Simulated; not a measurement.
# ZnNi3N: the cost of one run

Program: an electronic-structure code. Level of theory: reference: DFT r2SCAN, plane waves, PAW, scalar-relativistic, no spin polarisation. These are calculated values, not measurements.

## 1. The structure to begin with

Symmetry: Pm-3m, No. 221, cubic system. Conventional cell: a = 3.757 Å, b = 3.757 Å, c = 3.757 Å, α = 90.00°, β = 90.00°, γ = 90.00°. Ni (site symmetry 4/mmm) has 2 N at 1.88 Å as nearest neighbours. Zn (site symmetry m-3m) is surrounded by 12 Ni at 2.66 Å. Around N (site symmetry m-3m) lie 6 Ni at 1.88 Å.

As a file:

```cif
data_structure
_symmetry_space_group_name_H-M 'Pm-3m'
_symmetry_Int_Tables_number 221
_cell_length_a 3.7565
_cell_length_b 3.7565
_cell_length_c 3.7565
_cell_angle_alpha 90.000
_cell_angle_beta 90.000
_cell_angle_gamma 90.000
_cell_volume 53.01
loop_
_atom_site_label
_atom_site_type_symbol
_atom_site_symmetry_multiplicity
_atom_site_Wyckoff_symbol
_atom_site_fract_x
_atom_site_fract_y
_atom_site_fract_z
_atom_site_occupancy
Ni1 Ni 3 c 0.00000 0.50000 0.50000 1
Zn1 Zn 1 a 0.00000 0.00000 0.00000 1
N1 N 1 b 0.50000 0.50000 0.50000 1
```

## 2. Reference

Input file input.yaml:

```yaml
crystal:
  lattice:
    - [3.75654979, 0.0, 0.0]
    - [0.0, 3.75654979, 0.0]
    - [0.0, 0.0, 3.75654979]
  atoms:
    - { symbol: Ni, position: [0.0, 0.5, 0.5] }
    - { symbol: Ni, position: [0.5, 0.0, 0.5] }
    - { symbol: Ni, position: [0.5, 0.5, 0.0] }
    - { symbol: Zn, position: [0.0, 0.0, 0.0] }
    - { symbol: "N", position: [0.5, 0.5, 0.5] }
  symmetry: { tolerance: 0.0003 }
kpoints:
  mp_grid: { grid: [5, 5, 5], shift: [0, 0, 0] }
magnetization:
  spin_polarized: false
scf:
  occupations: { method: tetrahedron }
hamiltonian:
  pseudopotentials: { kind: paw }
  xc: r2scan
basis:
  ecutwfc: 500
output:
  forces: true
  stress: true
  eigenvalues: true
  write_density: true
  write_potential: true
  elf: true
  volumetric_format: npy
```

Started as:

```sh
> dft run input.yaml --threads 1 --pin off --max-ram 2560MiB --backend cpu --events-out ev --progress --plain --runs-dir out
```

What time and memory should one allow on 1 thread of Intel Xeon Platinum 8259CL at 2.50GHz (Skylake/Cascade Lake), shared host?

About 6.6 s, with a peak of 0.5 GiB.
